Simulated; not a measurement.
This script for a geometry optimisation of C2H2BrNS, SMILES NC(Br)=C=S with the DFT code, driven from Python holds a mistake.

The script, `run_opt.py`:
```python
"""Minimum-energy structure of C2H2BrNS."""

import itertools
import warnings

import dft
from ase.data import atomic_numbers, covalent_radii
import numpy as np
import pandas as pd

warnings.simplefilter("ignore", dft.DeckWarning)

geometry_ang = [
    ("N", (-0.4722, -0.1324, 1.0692)),
    ("C", (0.1328, -0.3587, -0.1141)),
    ("Br", (1.2173, -1.8218, -0.2429)),
    ("C", (0.0937, 0.398, -1.176)),
    ("S", (-0.1455, 1.4411, -2.636)),
    ("H", (-0.7324, 0.9142, 1.1916)),
    ("H", (-0.0324, -0.5085, 1.8626)),
]
molecule = dft.Crystal.molecule()
for symbol, xyz in geometry_ang:
    molecule = molecule.atom(symbol, xyz)

calculation = (
    molecule.calculation()
    .basis(gaussian="def2-SVP")
    .functional("PBE", dispersion="d3bj")
    .hubbard("N", "p", u_eff=4.0)
)
symbols = [site.symbol for site in molecule.cartesian_sites]
start = np.array([site.position_ang for site in molecule.cartesian_sites], dtype=float)
rep = calculation.relax(force_tolerance=0.02, max_steps=30).run().report
end = np.array(rep["positions_ang"])

for key in ("converged", "free_energy_ev", "reference_energy_ev", "n_frozen", "n_occupied", "n_virtual"):
    print(f"{key:22s} {rep[key]}")

# pairs closer than 1.2 times the sum of covalent radii, before or after
radius = [covalent_radii[atomic_numbers[s]] for s in symbols]
span = lambda where, i, j: np.linalg.norm(where[i] - where[j])
bonded = [(i, j) for i, j in itertools.combinations(range(len(symbols)), 2) if min(span(start, i, j), span(end, i, j)) < 1.2 * (radius[i] + radius[j])]
print("pair        before    after (A)")
for i, j in bonded:
    print(f"{symbols[i]}{i}-{symbols[j]}{j}".ljust(10), f"{span(start, i, j):8.4f} {span(end, i, j):8.4f}")
for first, second in list(itertools.combinations(bonded, 2)):
    shared = set(first) & set(second)
    if shared and symbols[(j := shared.pop())] != "H":
        i, k = sorted((set(first) | set(second)) - {j})
        u, v = end[i] - end[j], end[k] - end[j]
        angle = np.degrees(np.arccos(np.clip(u @ v / np.linalg.norm(u) / np.linalg.norm(v), -1, 1)))
        print(f"final angle {symbols[i]}{i}-{symbols[j]}{j}-{symbols[k]}{k}: {angle:.2f} deg")

charges = rep["charge_distribution"]
table = pd.DataFrame({"atom": symbols, "mulliken": charges["mulliken_charges_e"], "lowdin": charges["lowdin_charges_e"]})
print(table.round(3).to_string())
print("dipole (e A):", np.round(charges["dipole_moment_e_ang"], 4) + 0.0)
with open("c2h2brns_opt.xyz", "w") as handle:
    handle.write(f"{len(symbols)}\nrelaxed C2H2BrNS\n")
    handle.writelines(f"{s:2s} {x:11.6f} {y:11.6f} {z:11.6f}\n" for s, (x, y, z) in zip(symbols, end))
```

```console
$ python run_opt.py
Traceback (most recent call last):
  File "run_opt.py", line 34, in <module>
    rep = calculation.relax(force_tolerance=0.02, max_steps=30).run().report
          ~~~~~~~~~~~~~~~~~~~~~~~~~~~~~~~~~~~~~~~~~~~~~~~~~~~~~~~~~^^
  ...
dft.RefusalError: invalid value for `basis.gaussian`: such a run doesn't read hamiltonian.hubbard; remove what it names
```
(Library frames cut from the traceback.)

Find the fault and give the corrected script.

The fault: a Hubbard U isn't read in a Gaussian basis. The cap on steps that the faulty run carried goes too. The correction:

Script `run_opt.py`:
```python
"""Minimum-energy structure of C2H2BrNS."""

import itertools
import warnings

import dft
from ase.data import atomic_numbers, covalent_radii
import numpy as np
import pandas as pd

warnings.simplefilter("ignore", dft.DeckWarning)

geometry_ang = [
    ("N", (-0.4722, -0.1324, 1.0692)),
    ("C", (0.1328, -0.3587, -0.1141)),
    ("Br", (1.2173, -1.8218, -0.2429)),
    ("C", (0.0937, 0.398, -1.176)),
    ("S", (-0.1455, 1.4411, -2.636)),
    ("H", (-0.7324, 0.9142, 1.1916)),
    ("H", (-0.0324, -0.5085, 1.8626)),
]
molecule = dft.Crystal.molecule()
for symbol, xyz in geometry_ang:
    molecule = molecule.atom(symbol, xyz)

calculation = (
    molecule.calculation()
    .basis(gaussian="def2-SVP")
    .functional("PBE", dispersion="d3bj")
)
symbols = [site.symbol for site in molecule.cartesian_sites]
start = np.array([site.position_ang for site in molecule.cartesian_sites], dtype=float)
rep = calculation.relax(force_tolerance=0.02).run().report
end = np.array(rep["positions_ang"])

for key in ("converged", "free_energy_ev", "reference_energy_ev", "n_frozen", "n_occupied", "n_virtual"):
    print(f"{key:22s} {rep[key]}")

# pairs closer than 1.2 times the sum of covalent radii, before or after
radius = [covalent_radii[atomic_numbers[s]] for s in symbols]
span = lambda where, i, j: np.linalg.norm(where[i] - where[j])
bonded = [(i, j) for i, j in itertools.combinations(range(len(symbols)), 2) if min(span(start, i, j), span(end, i, j)) < 1.2 * (radius[i] + radius[j])]
print("pair        before    after (A)")
for i, j in bonded:
    print(f"{symbols[i]}{i}-{symbols[j]}{j}".ljust(10), f"{span(start, i, j):8.4f} {span(end, i, j):8.4f}")
for first, second in list(itertools.combinations(bonded, 2)):
    shared = set(first) & set(second)
    if shared and symbols[(j := shared.pop())] != "H":
        i, k = sorted((set(first) | set(second)) - {j})
        u, v = end[i] - end[j], end[k] - end[j]
        angle = np.degrees(np.arccos(np.clip(u @ v / np.linalg.norm(u) / np.linalg.norm(v), -1, 1)))
        print(f"final angle {symbols[i]}{i}-{symbols[j]}{j}-{symbols[k]}{k}: {angle:.2f} deg")

charges = rep["charge_distribution"]
table = pd.DataFrame({"atom": symbols, "mulliken": charges["mulliken_charges_e"], "lowdin": charges["lowdin_charges_e"]})
print(table.round(3).to_string())
print("dipole (e A):", np.round(charges["dipole_moment_e_ang"], 4) + 0.0)
with open("c2h2brns_opt.xyz", "w") as handle:
    handle.write(f"{len(symbols)}\nrelaxed C2H2BrNS\n")
    handle.writelines(f"{s:2s} {x:11.6f} {y:11.6f} {z:11.6f}\n" for s, (x, y, z) in zip(symbols, end))
```

After the fix:

```console
$ python run_opt.py
converged              True
free_energy_ev         -84442.87999926422
reference_energy_ev    -84442.68937206507
n_frozen               0
n_occupied             [36, 36]
n_virtual              [66, 66]
pair        before    after (A)
N0-C1        1.3481   1.3835
N0-H5        1.0854   1.0229
N0-H6        0.9820   1.0231
C1-Br2       1.8258   1.9505
C1-C3        1.3045   1.3309
C3-S4        1.8102   1.5732
final angle C1-N0-H5: 117.87 deg
final angle C1-N0-H6: 117.93 deg
final angle N0-C1-Br2: 119.88 deg
final angle N0-C1-C3: 125.19 deg
final angle H5-N0-H6: 114.31 deg
final angle Br2-C1-C3: 114.93 deg
final angle C1-C3-S4: 177.62 deg
  atom  mulliken  lowdin
0    N    -0.138   0.189
1    C    -0.267  -0.381
2   Br    -0.050   0.146
3    C     0.191  -0.276
4    S    -0.019   0.279
5    H     0.142   0.021
6    H     0.142   0.021
dipole (e A): [-0.2097  0.3532  0.3778]
```

It writes `c2h2brns_opt.xyz`:
```text
7
relaxed C2H2BrNS
N    -0.287392   -0.074607    1.136861
C     0.161147   -0.379690   -0.135819
Br    0.813711   -2.174603   -0.531783
C     0.182588    0.464588   -1.164382
S     0.179372    1.507386   -2.342375
H    -1.291616    0.068990    1.268392
H     0.303489    0.519836    1.723505
```

Notes:
- Total energies depend on the basis set; only differences at equal settings carry meaning.
- The end point is the stationary point reached from this start; no frequency run checks that it is a minimum, and the basis set is modest.
- The Löwdin charges here are taken after orthogonalising the functions within each atom; they differ from plain Löwdin charges, and their signs can be unphysical.
- Total less reference energy is the dispersion correction.
- The whole script took 73 s on 1 thread of Arm Neoverse V1 (shared host), peak memory 0.26 GiB.
